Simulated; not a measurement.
# MgH5W: from a guess to a relaxed structure, part 2 of 3

Where does this trial cell of MgH5W go when cell and atoms are let free?

DFT PBE, scalar-relativistic, plane waves, PAW. The steps go on from the part before.

### Step 3. Coarse relaxation

Contents of input.yaml:

```yaml
crystal:
  lattice:
    - [3.52040572, 0.0, 0.0]
    - [-1.76020286, 3.04876079, 0.0]
    - [0.0, 0.0, 6.65114746]
  atoms:
    - { symbol: Mg, position: [0.0, 0.0, 0.5] }
    - { symbol: H, position: [0.5, 0.0, 0.0] }
    - { symbol: H, position: [0.0, 0.5, 0.0] }
    - { symbol: H, position: [0.5, 0.5, 0.0] }
    - { symbol: H, position: [0.0, 0.0, 0.75887686] }
    - { symbol: H, position: [0.0, 0.0, 0.24112314] }
    - { symbol: W, position: [0.0, 0.0, 0.0] }
basis:
  ecutwfc: 420
kpoints:
  mp_grid: { grid: [6, 6, 4] }
hamiltonian:
  xc: pbe
scf:
  occupations: { method: gaussian, width: 0.1 }
  lower_state_search: "off"
output:
  forces: true
  stress: true
  eigenvalues: true
relax:
  adjacent_minimum: "off"
  f_tol: 0.04
  max_steps: 70
  cell: { stress_tol: 0.4 }
```

Launch:

```sh
$ dft run input.yaml --threads 1 --pin off --max-ram 2048MiB --backend cpu --events-out ev --progress --plain --runs-dir out
```

The program printed:

```text
Warning: RAYON_NUM_THREADS=1 ignored (pool sized by the plan → 1); use --threads N
Engine: dft, aarch64-unknown-linux-gnu
Pseudopotentials: kind: paw
Pseudopotential: Mg, paw, valence charge 10, recommended cutoff 420 eV (normal), Mg.paw
Pseudopotential: H, paw, valence charge 1, recommended cutoff 420 eV (normal), H.paw
Pseudopotential: W, paw, valence charge 14, recommended cutoff 420 eV (normal), W.paw
Functional definition: PBE
  parameter kappa = 0.804
  parameter beta = 0.06672455060314922
  exchange = pbe_x(kappa = kappa, mu = beta*pi^2/3)
  correlation = pbe_c(beta = beta)
Crystal: 7 atoms, lattice volume = 71.386 Å³
Basis set: ecut = 420 eV, 1361 PW (Γ), exchange–correlation on 48×48×90 points (8 copies of the dense FFT grid, shifted against one another)
Bands: 22, of which v1, the nominal top of the filled ones, is band 15 counted from 1 (14 counted from 0)
Symmetry: 24 space group operations
Space group: P6/mmm (ITA 191), of the structure as read, at distance tolerance 4.1e-5 Å
k-points: 21 of 144
Non-local potential: Mg, projectors of the file, l = 0: 3, l = 1: 2, l = 2: 1
Non-local potential: H, projectors of the file, l = 0: 2, l = 1: 1
Non-local potential: W, projectors of the file, l = 0: 3, l = 1: 2, l = 2: 2, l = 3: 1
PAW form: soft (Blöchl's): semilocal exchange-correlation on the pseudo side does not see the compensation charge
PAW one-centre angular grid: Mg, 110 points (default); XC on 64 Gauss nodes
PAW one-centre angular grid: H, 110 points (default); XC on 64 Gauss nodes
PAW one-centre angular grid: W, 590 points (default); XC on 64 Gauss nodes
Initial density: superposition of atomic densities (neutral atoms: chi_scale 0, normalization atom), corrected by the library's trained network
Initial wavefunctions: pseudopotential atomic-orbital guess
Functional: x = pbe(κ = 0.804, μ = 0.2195149727645171), c = pbe(β = 0.06672455060314922)
SCF iter   1: F=—  HF=-12383.220961 eV  |F-HF|=—  |Δ(HF+E_count)|=         —  Δρ=1.58e-2  dr2=2.34e-1  ethr=1.77e-3  ⟨swp⟩=5.4  Hψ=2280  notcnv=0  defer=6
preconditioner: auto → Kerker (q_TF=auto, 2.348 Å⁻¹)  [metal: Δε(μ)=0.044 eV  Ē_g=8.882 eV  σ=0.100 eV  W_gap=0.24  n_scr=22 (ndim 8)  ℏωp=15.8 eV  f_vac=0.000  D(μ)=2.81/eV (n_scr^D=22)]
SCF iter   2: F=—  HF=-12383.189272 eV  |F-HF|=—  |Δ(HF+E_count)|=   3.17e-2  Δρ=9.98e-3  dr2=1.16e-1  ethr=8.07e-4  ⟨swp⟩=1.2  Hψ=635  notcnv=0  defer=13
SCF iter   3: F=—  HF=-12383.161784 eV  |F-HF|=—  |Δ(HF+E_count)|=   2.75e-2  Δρ=1.39e-3  dr2=2.17e-3  ethr=3.99e-4  ⟨swp⟩=2.0  Hψ=663  notcnv=0  defer=13
SCF iter   4: F=—  HF=-12383.161700 eV  |F-HF|=—  |Δ(HF+E_count)|=   8.36e-5  Δρ=4.96e-4  dr2=2.06e-4  ethr=7.49e-6  ⟨swp⟩=2.2  Hψ=932  notcnv=0  defer=43
SCF iter   5: F=—  HF=-12383.161684 eV  |F-HF|=—  |Δ(HF+E_count)|=   1.63e-5  Δρ=1.90e-4  dr2=4.44e-5  ethr=7.11e-7  ⟨swp⟩=2.0  Hψ=620  notcnv=0  defer=43
SCF iter   6: F=—  HF=-12383.161625 eV  |F-HF|=—  |Δ(HF+E_count)|=   5.92e-5  Δρ=4.89e-5  dr2=2.44e-6  ethr=1.53e-7  ⟨swp⟩=2.3  Hψ=594  notcnv=0  defer=43
SCF iter   7: F=—  HF=-12383.161625 eV  |F-HF|=—  |Δ(HF+E_count)|=   5.92e-7  Δρ=1.67e-5  dr2=4.80e-7  ethr=8.40e-9  ⟨swp⟩=2.4  Hψ=615  notcnv=0  defer=43
SCF iter   8: F=-12383.161626 eV  HF=-12383.161626 eV  |F-HF|=6.38e-9  |Δ(HF+E_count)|=   5.90e-8  Δρ=4.92e-6  dr2=2.51e-8  ethr=3.45e-10  ⟨swp⟩=9.8  Hψ=1975  notcnv=0
SCF 1 converged in 8 iterations: F = -12383.161626 eV  dr2 = 2.51e-8
relax step   1: F+E_penalty+E_count = -12383.16162555 eV  Δ(F+E_penalty+E_count) = +0.000e0 eV  max|allowed force component| = 2.609e0 eV/Å  Δτ_max = 0.0000 Å  P = +13.619 GPa  Ω = 71.386 Å³  (8 SCF iters, dr2 threshold 1.00e-7 eV, accepted)
Crystal: 7 atoms, lattice volume = 78.540 Å³
Basis set: ecut = 420 eV, 1523 PW (Γ), exchange–correlation on 48×48×90 points (8 copies of the dense FFT grid, shifted against one another)
Initial density: handed on by an earlier stage of this run
Initial wavefunctions: those handed on with the density
iter 1 solved again at ethr=1.88e-3 eV; its pass at ethr=3.10e-3 eV (dr2=5.45e-1 eV) is discarded
SCF iter   1: F=—  HF=-12383.812521 eV  |F-HF|=—  |Δ(HF+E_count)|=         —  Δρ=1.59e-2  dr2=5.42e-1  ethr=1.88e-3  ⟨swp⟩=1.1  Hψ=2577  notcnv=0
preconditioner: auto → Kerker (q_TF=auto, 2.311 Å⁻¹)  [metal: Δε(μ)=0.033 eV  Ē_g=7.993 eV  σ=0.100 eV  W_gap=0.18  n_scr=22 (ndim 8)  ℏωp=15.1 eV  f_vac=0.000  D(μ)=4.01/eV (n_scr^D=36)]
SCF iter   2: F=—  HF=-12383.746536 eV  |F-HF|=—  |Δ(HF+E_count)|=   6.60e-2  Δρ=8.49e-3  dr2=8.01e-2  ethr=1.87e-3  ⟨swp⟩=2.0  Hψ=515  notcnv=0
SCF iter   3: F=—  HF=-12383.732569 eV  |F-HF|=—  |Δ(HF+E_count)|=   1.40e-2  Δρ=4.54e-3  dr2=2.43e-2  ethr=2.76e-4  ⟨swp⟩=1.5  Hψ=506  notcnv=0
SCF iter   4: F=—  HF=-12383.730774 eV  |F-HF|=—  |Δ(HF+E_count)|=   1.79e-3  Δρ=2.01e-3  dr2=1.64e-2  ethr=8.38e-5  ⟨swp⟩=1.6  Hψ=529  notcnv=0
SCF iter   5: F=—  HF=-12383.730069 eV  |F-HF|=—  |Δ(HF+E_count)|=   7.05e-4  Δρ=1.28e-3  dr2=6.91e-3  ethr=5.67e-5  ⟨swp⟩=1.0  Hψ=498  notcnv=0
SCF iter   6: F=—  HF=-12383.729643 eV  |F-HF|=—  |Δ(HF+E_count)|=   4.26e-4  Δρ=4.57e-4  dr2=9.08e-4  ethr=2.38e-5  ⟨swp⟩=1.0  Hψ=434  notcnv=0
SCF iter   7: F=—  HF=-12383.729581 eV  |F-HF|=—  |Δ(HF+E_count)|=   6.21e-5  Δρ=8.26e-5  dr2=3.43e-5  ethr=3.13e-6  ⟨swp⟩=1.0  Hψ=451  notcnv=0
SCF iter   8: F=—  HF=-12383.729410 eV  |F-HF|=—  |Δ(HF+E_count)|=   1.71e-4  Δρ=2.04e-5  dr2=7.54e-7  ethr=1.18e-7  ⟨swp⟩=2.0  Hψ=496  notcnv=0
SCF iter   9: F=-12383.729410 eV  HF=-12383.729410 eV  |F-HF|=6.68e-8  |Δ(HF+E_count)|=   1.94e-8  Δρ=5.72e-6  dr2=9.82e-8  ethr=2.41e-9  ⟨swp⟩=7.2  Hψ=1817  notcnv=0
SCF 2 converged in 9 iterations: F = -12383.729410 eV  dr2 = 9.82e-8
relax step   2: F+E_penalty+E_count = -12383.72941035 eV  Δ(F+E_penalty+E_count) = -5.678e-1 eV  max|allowed force component| = 3.281e-1 eV/Å  Δτ_max = 0.0819 Å  P = +2.481 GPa  Ω = 78.540 Å³  energy of the carried Pulay correction = -6.972e-3 eV  (9 SCF iters, dr2 threshold 7.00e-7 eV, accepted)
Crystal: 7 atoms, lattice volume = 80.743 Å³
Basis set: ecut = 420 eV, 1535 PW (Γ), exchange–correlation on 48×48×90 points (8 copies of the dense FFT grid, shifted against one another)
iter 1 solved again at ethr=6.12e-5 eV; its pass at ethr=3.10e-3 eV (dr2=1.78e-2 eV) is discarded
SCF iter   1: F=—  HF=-12383.777767 eV  |F-HF|=—  |Δ(HF+E_count)|=         —  Δρ=4.11e-3  dr2=1.78e-2  ethr=6.12e-5  ⟨swp⟩=1.4  Hψ=2496  notcnv=0
preconditioner: auto → Kerker (q_TF=auto, 2.300 Å⁻¹)  [metal: Δε(μ)=0.017 eV  Ē_g=7.937 eV  σ=0.100 eV  W_gap=0.09  n_scr=22 (ndim 8)  ℏωp=14.9 eV  f_vac=0.000  D(μ)=4.58/eV (n_scr^D=36)]
SCF iter   2: F=—  HF=-12383.774909 eV  |F-HF|=—  |Δ(HF+E_count)|=   2.86e-3  Δρ=2.39e-3  dr2=6.67e-3  ethr=6.12e-5  ⟨swp⟩=1.0  Hψ=462  notcnv=0
SCF iter   3: F=—  HF=-12383.773026 eV  |F-HF|=—  |Δ(HF+E_count)|=   1.88e-3  Δρ=3.61e-4  dr2=1.30e-4  ethr=2.30e-5  ⟨swp⟩=2.0  Hψ=523  notcnv=0
SCF iter   4: F=—  HF=-12383.772862 eV  |F-HF|=—  |Δ(HF+E_count)|=   1.65e-4  Δρ=1.03e-4  dr2=1.11e-5  ethr=4.47e-7  ⟨swp⟩=2.0  Hψ=628  notcnv=0
SCF iter   5: F=—  HF=-12383.772866 eV  |F-HF|=—  |Δ(HF+E_count)|=   4.09e-6  Δρ=3.26e-5  dr2=7.78e-7  ethr=3.83e-8  ⟨swp⟩=2.0  Hψ=750  notcnv=0
SCF iter   6: F=-12383.772866 eV  HF=-12383.772866 eV  |F-HF|=3.41e-8  |Δ(HF+E_count)|=   2.34e-8  Δρ=1.13e-5  dr2=1.61e-7  ethr=2.41e-9  ⟨swp⟩=6.0  Hψ=1956  notcnv=0
SCF 3 converged in 6 iterations: F = -12383.772866 eV  dr2 = 1.61e-7
relax step   3: F+E_penalty+E_count = -12383.77286591 eV  Δ(F+E_penalty+E_count) = -4.346e-2 eV  max|allowed force component| = 1.488e-1 eV/Å  Δτ_max = 0.0194 Å  P = +0.695 GPa  Ω = 80.743 Å³  energy of the carried Pulay correction = -8.987e-3 eV  (6 SCF iters, dr2 threshold 7.00e-7 eV, accepted)
Crystal: 7 atoms, lattice volume = 81.941 Å³
Basis set: ecut = 420 eV, 1561 PW (Γ), exchange–correlation on 48×48×90 points (8 copies of the dense FFT grid, shifted against one another)
iter 1 solved again at ethr=7.75e-5 eV; its pass at ethr=3.10e-3 eV (dr2=2.25e-2 eV) is discarded
SCF iter   1: F=—  HF=-12383.791487 eV  |F-HF|=—  |Δ(HF+E_count)|=         —  Δρ=3.48e-3  dr2=2.25e-2  ethr=7.75e-5  ⟨swp⟩=1.1  Hψ=2352  notcnv=0
preconditioner: auto → Kerker (q_TF=auto, 2.295 Å⁻¹)  [metal: Δε(μ)=0.122 eV  Ē_g=7.881 eV  σ=0.100 eV  W_gap=0.47  n_scr=22 (ndim 8)  ℏωp=14.8 eV  f_vac=0.000  D(μ)=4.27/eV (n_scr^D=36)]
SCF iter   2: F=—  HF=-12383.789275 eV  |F-HF|=—  |Δ(HF+E_count)|=   2.21e-3  Δρ=1.92e-3  dr2=7.49e-3  ethr=7.75e-5  ⟨swp⟩=1.0  Hψ=462  notcnv=0
preconditioner: auto → Resta (q_TF=auto, 2.295 Å⁻¹)  ε∞=4.5  [insulator: Δε(μ)=0.152 eV  Ē_g=7.890 eV  σ=0.100 eV  W_gap=0.52  n_scr=22 (ndim 8)  ℏωp=14.8 eV  f_vac=0.001  D(μ)=4.39/eV (n_scr^D=36)  ε∞_Penn≈4.5]
SCF iter   3: F=—  HF=-12383.788002 eV  |F-HF|=—  |Δ(HF+E_count)|=   1.27e-3  Δρ=5.08e-4  dr2=8.96e-4  ethr=2.58e-5  ⟨swp⟩=1.2  Hψ=467  notcnv=0
SCF iter   4: F=—  HF=-12383.787938 eV  |F-HF|=—  |Δ(HF+E_count)|=   6.38e-5  Δρ=2.95e-4  dr2=3.62e-5  ethr=3.09e-6  ⟨swp⟩=1.3  Hψ=469  notcnv=0
SCF iter   5: F=—  HF=-12383.787786 eV  |F-HF|=—  |Δ(HF+E_count)|=   1.52e-4  Δρ=6.43e-5  dr2=1.35e-5  ethr=1.25e-7  ⟨swp⟩=2.1  Hψ=642  notcnv=0
SCF iter   6: F=—  HF=-12383.787786 eV  |F-HF|=—  |Δ(HF+E_count)|=   4.82e-7  Δρ=2.54e-5  dr2=2.15e-6  ethr=4.65e-8  ⟨swp⟩=1.0  Hψ=462  notcnv=0
SCF iter   7: F=-12383.787786 eV  HF=-12383.787786 eV  |F-HF|=2.96e-9  |Δ(HF+E_count)|=   3.23e-8  Δρ=4.40e-6  dr2=2.38e-8  ethr=2.41e-9  ⟨swp⟩=5.4  Hψ=1813  notcnv=0
SCF 4 converged in 7 iterations: F = -12383.787786 eV  dr2 = 2.38e-8
relax step   4: F+E_penalty+E_count = -12383.78778588 eV  Δ(F+E_penalty+E_count) = -1.492e-2 eV  max|allowed force component| = 3.307e-2 eV/Å  Δτ_max = 0.0177 Å  P = -0.053 GPa  Ω = 81.941 Å³  energy of the carried Pulay correction = -1.006e-2 eV  (7 SCF iters, dr2 threshold 7.00e-7 eV, accepted)
Crystal: 7 atoms, lattice volume = 82.148 Å³
iter 1 solved again at ethr=3.46e-5 eV; its pass at ethr=3.10e-3 eV (dr2=1.00e-2 eV) is discarded
SCF iter   1: F=—  HF=-12383.791053 eV  |F-HF|=—  |Δ(HF+E_count)|=         —  Δρ=1.93e-3  dr2=9.33e-3  ethr=3.46e-5  ⟨swp⟩=2.1  Hψ=2385  notcnv=0
preconditioner: auto → Kerker (q_TF=auto, 2.294 Å⁻¹)  [metal: Δε(μ)=0.134 eV  Ē_g=7.894 eV  σ=0.100 eV  W_gap=0.48  n_scr=22 (ndim 8)  ℏωp=14.8 eV  f_vac=0.001  D(μ)=4.08/eV (n_scr^D=36)]
SCF iter   2: F=—  HF=-12383.790295 eV  |F-HF|=—  |Δ(HF+E_count)|=   7.58e-4  Δρ=9.96e-4  dr2=2.89e-3  ethr=3.22e-5  ⟨swp⟩=1.0  Hψ=462  notcnv=0
preconditioner: auto → Resta (q_TF=auto, 2.294 Å⁻¹)  ε∞=4.5  [insulator: Δε(μ)=0.156 eV  Ē_g=7.899 eV  σ=0.100 eV  W_gap=0.51  n_scr=22 (ndim 8)  ℏωp=14.8 eV  f_vac=0.001  D(μ)=4.17/eV (n_scr^D=36)  ε∞_Penn≈4.5]
SCF iter   3: F=—  HF=-12383.789918 eV  |F-HF|=—  |Δ(HF+E_count)|=   3.77e-4  Δρ=2.56e-4  dr2=1.14e-4  ethr=9.96e-6  ⟨swp⟩=1.0  Hψ=462  notcnv=0
SCF iter   4: F=—  HF=-12383.789764 eV  |F-HF|=—  |Δ(HF+E_count)|=   1.54e-4  Δρ=9.72e-5  dr2=3.30e-6  ethr=3.92e-7  ⟨swp⟩=2.7  Hψ=707  notcnv=0
SCF iter   5: F=—  HF=-12383.789765 eV  |F-HF|=—  |Δ(HF+E_count)|=   5.90e-7  Δρ=1.72e-5  dr2=7.11e-7  ethr=1.14e-8  ⟨swp⟩=2.0  Hψ=624  notcnv=0
SCF iter   6: F=-12383.789765 eV  HF=-12383.789765 eV  |F-HF|=2.56e-9  |Δ(HF+E_count)|=   6.81e-9  Δρ=5.63e-6  dr2=2.33e-8  ethr=2.41e-9  ⟨swp⟩=4.7  Hψ=1507  notcnv=0
SCF 5 converged in 6 iterations: F = -12383.789765 eV  dr2 = 2.33e-8
relax step   5: F+E_penalty+E_count = -12383.78976464 eV  Δ(F+E_penalty+E_count) = -1.979e-3 eV  max|allowed force component| = 1.129e-2 eV/Å  Δτ_max = 0.0077 Å  P = -0.103 GPa  Ω = 82.148 Å³  energy of the carried Pulay correction = -1.024e-2 eV  (6 SCF iters, dr2 threshold 7.00e-7 eV, accepted)
Basis set: ecut = 420 eV, 1561 PW (Γ), exchange–correlation on 50×50×100 points (8 copies of the dense FFT grid, shifted against one another)
Initial wavefunctions: pseudopotential atomic-orbital guess (no wavefunctions were taken with the density)
iter 1 solved again at ethr=1.54e-7 eV; its pass at ethr=3.10e-3 eV (dr2=4.46e-5 eV) is discarded
SCF iter   1: F=—  HF=-12383.801801 eV  |F-HF|=—  |Δ(HF+E_count)|=         —  Δρ=7.09e-4  dr2=3.32e-5  ethr=1.54e-7  ⟨swp⟩=3.2  Hψ=3458  notcnv=0
preconditioner: auto → Resta (q_TF=auto, 2.294 Å⁻¹)  ε∞=4.5  [insulator: Δε(μ)=0.183 eV  Ē_g=7.909 eV  σ=0.100 eV  W_gap=0.54  n_scr=22 (ndim 8)  ℏωp=14.8 eV  f_vac=0.001  D(μ)=4.28/eV (n_scr^D=36)  ε∞_Penn≈4.5]
SCF iter   2: F=—  HF=-12383.803990 eV  |F-HF|=—  |Δ(HF+E_count)|=   2.19e-3  Δρ=3.67e-4  dr2=9.75e-6  ethr=1.14e-7  ⟨swp⟩=2.0  Hψ=593  notcnv=0
SCF iter   3: F=—  HF=-12383.804750 eV  |F-HF|=—  |Δ(HF+E_count)|=   7.60e-4  Δρ=3.97e-5  dr2=9.60e-7  ethr=3.36e-8  ⟨swp⟩=2.0  Hψ=596  notcnv=0
SCF iter   4: F=—  HF=-12383.804761 eV  |F-HF|=—  |Δ(HF+E_count)|=   1.08e-5  Δρ=4.53e-6  dr2=1.40e-8  ethr=3.31e-9  ⟨swp⟩=2.2  Hψ=601  notcnv=0
SCF iter   5: F=—  HF=-12383.804761 eV  |F-HF|=—  |Δ(HF+E_count)|=   5.72e-8  Δρ=1.26e-6  dr2=4.51e-9  ethr=4.84e-11  ⟨swp⟩=2.0  Hψ=585  notcnv=0
SCF iter   6: F=-12383.804761 eV  HF=-12383.804761 eV  |F-HF|=6.68e-10  |Δ(HF+E_count)|=  2.64e-10  Δρ=6.39e-7  dr2=1.18e-9  ethr=1.54e-11  ⟨swp⟩=4.1  Hψ=1280  notcnv=0
SCF 6 converged in 6 iterations: F = -12383.804761 eV  dr2 = 1.18e-9
relax step   6: F+E_penalty+E_count = -12383.80476060 eV  Δ(F+E_penalty+E_count) = -1.500e-2 eV  max|allowed force component| = 1.036e-2 eV/Å  Δτ_max = 0.0000 Å  P = +0.011 GPa  Ω = 82.148 Å³  stress off target by 2.21e-2 GPa  SCF on the basis re-selected at this cell (its energy is not comparable with the rows above)  (6 SCF iters)
basis re-selected at this cell: Δ(F+E_penalty+E_count) = -1.500e-2 eV, ΔP = +0.115 GPa vs the last step (what re-selecting the basis moved, of the pressure what is left beyond the Pulay correction that the steps carried, after the strain that the cell walked since its last selection, with what the two solves' SCF thresholds leave and, on support functions, any second-order correction that the steps lacked; it is no measure of the basis error at this ecutwfc). The dense FFT grid was sized anew with the basis: this SCF ran on 25×25×50 points, the steps before it on 24×24×45, so part of this shift can come from that change (see relax.cell in the input reference). This SCF's stress stands 2.21e-2 GPa from its target on what of the cell is left free (relax.cell.stress_tol is 4.00e-1 GPa) and its largest allowed force component is 1.04e-2 eV/Å (relax.f_tol is 4.00e-2 eV/Å): within both
SCF converged after 6 iterations
Free energy (F): -12383.804761 eV
Harris-Foulkes:  -12383.804761 eV  (|F-HF|=6.68e-10)
Internal energy: -12383.783391 eV  (E = F + TS)
E sigma→0 (E₀):  -12383.794076 eV
Entropy (-TS):   -0.021369 eV (-3.053 meV/atom)
Fermi energy:    4.841679 eV
--- Per-component energies (eV) ---
  E_band       = -702.758376
  E_kinetic    = 591.214395
  E_local      = -3373.834890  (includes V_loc(G=0)·N_el)
  E_nonlocal   = 104.459797
  E_hartree    = 1231.516364
  E_xc         = -337.618399
  E_vxc        = -329.978204  (∫ρ·V_xc dr)
  E_paw        = -8858.145429  (= ΣΔE_a)
  E_vpaw       = -157.647165  (= ΣTr[D̂ρ^β])
  E_aug_tail   = -0.006578  (compensation charges beyond the density's cutoff)
  E_ewald      = -1741.368651
  E_smearing   = -0.021369  (= −TS)
  E_closure    = 0.000000  (closes the sum)
  Σ components = -12383.804761   (vs F -12383.804761, Δ=0.00e0)
--- Forces (eV/Å), atoms counted from 1 ---
  atom   1  Mg     0.00000000    -0.00000000     0.00000000
  atom   2  H     -0.00000000     0.00000000     0.00000000
  atom   3  H     -0.00000000     0.00000000     0.00000000
  atom   4  H     -0.00000000     0.00000000     0.00000000
  atom   5  H      0.00000000    -0.00000000     0.01036320
  atom   6  H     -0.00000000     0.00000000    -0.01036320
  atom   7  W     -0.00000000     0.00000000     0.00000000
  max |Σ_I F_I| component: 1.50e-30 eV/Å
--- Stress (GPa, compression-positive) ---
        0.022125       0.000000       0.000000
        0.000000       0.022125      -0.000000
        0.000000      -0.000000      -0.009761
  P = ⅓ Tr σ = 0.0115 GPa (0.115 kbar)
--- Band table (eV; the first three rows and the last of 21) ---
  k-point 0: bands = ["-71.6133", "-69.4205", "-38.3981", "-38.3981", "-38.3076", "-33.7126", "-33.7126", "-33.5124", "-5.3334", "-1.3866", "0.4055", "0.4055", "0.6540", "3.0061", "5.5831", "5.5831", "10.3876", "11.5023", "12.0267", "13.3034", "14.0518", "14.0518"]
  k-point 1: bands = ["-71.6133", "-69.4206", "-38.3981", "-38.3981", "-38.3076", "-33.7126", "-33.7126", "-33.5124", "-5.3276", "-1.2141", "0.0902", "0.4054", "0.4054", "3.7899", "5.5820", "5.5820", "9.2188", "10.6393", "13.3137", "13.6110", "14.2605", "14.2605"]
  k-point 2: bands = ["-71.6133", "-69.4206", "-38.3981", "-38.3981", "-38.3076", "-33.7126", "-33.7126", "-33.5124", "-5.3219", "-0.7222", "-0.6756", "0.4054", "0.4054", "4.6394", "5.5809", "5.5809", "8.0171", "10.5413", "13.3243", "14.1879", "14.6192", "14.6192"]
  k-point 20: bands = ["-71.6130", "-69.4167", "-38.4017", "-38.4017", "-38.3070", "-33.8001", "-33.8001", "-33.5030", "-0.8467", "-0.8467", "-0.2413", "1.4536", "2.1151", "3.9758", "3.9758", "6.5246", "6.5246", "7.2078", "7.2078", "9.3945", "9.6808", "10.8507"]
--- Relaxed structure (5 steps of the walk, 5 accepted, 1 SCFs on fresh bases) ---
  F+E_penalty+E_count = -12383.80476060 eV   max|allowed force component| = 1.036e-2 eV/Å   (the final SCF, on the basis selected at the relaxed cell)
  cell:  # Å, volume = 82.1475 Å³
    - [3.6093018501124057, 8.825840652757543e-33, -1.742524673629889e-33]
    - [-1.8046509250562028, 3.125747092123518, 1.2494515089133503e-33]
    - [-3.292174104233213e-33, 8.250538912904925e-34, 7.281444095661883]
  atoms:
    - { symbol: Mg, position: [-5.20325970968839e-37, -2.2655043747272633e-35, 0.49999999999999994] }
    - { symbol: H, position: [0.5, -4.634413513446228e-35, -2.9807505055707564e-19] }
    - { symbol: H, position: [-2.7755575615628914e-17, 0.49999999999999994, -2.9807505055707564e-19] }
    - { symbol: H, position: [0.5, 0.49999999999999994, -2.9807505055707564e-19] }
    - { symbol: H, position: [-4.8211452525350774e-36, -3.5815650073489126e-35, 0.7532871572475948] }
    - { symbol: H, position: [-1.4506591553199701e-34, 4.84122304142963e-35, 0.24671284275240518] }
    - { symbol: W, position: [-3.2731623648285596e-34, -7.332337810320605e-35, -2.9807505055707564e-19] }
```

It took 11 s on 1 thread of Arm Neoverse V2, shared host; peak memory 0.35 GiB.

The steps of the relaxation:

```
step  energy from step 1 (eV/cell)  largest force component (eV/Å)  pressure (GPa)  volume (Å³)
   1                        0.0000                          2.6091           13.62        71.39
   2                       -0.5678                          0.3281            2.48        78.54
   3                       -0.6112                          0.1488            0.70        80.74
   4                       -0.6262                          0.0331           -0.05        81.94
   5                       -0.6281                          0.0113           -0.10        82.15
   6                       -0.6431                          0.0104            0.01        82.15
```

Step 1 is the start. Step 6 repeats the geometry before it on a plane-wave basis chosen anew for that cell, so its energy need not be comparable with the rows above.

|  | before | after | change |
| --- | --- | --- | --- |
| a (Å) | 3.520 | 3.609 | +2.5 % |
| b (Å) | 3.520 | 3.609 | +2.5 % |
| c (Å) | 6.651 | 7.281 | +9.5 % |
| volume (Å³/atom) | 10.20 | 11.74 | +15.1 % |
| shortest distance (Å) | 1.604 | 1.796 | +12.0 % |
| space group (0.01 Å) | P6/mmm | P6/mmm | same |

The run keeps the 24 symmetry operations of the start, so it could not have lowered the symmetry.

(Part 2 of 3 ends here.)
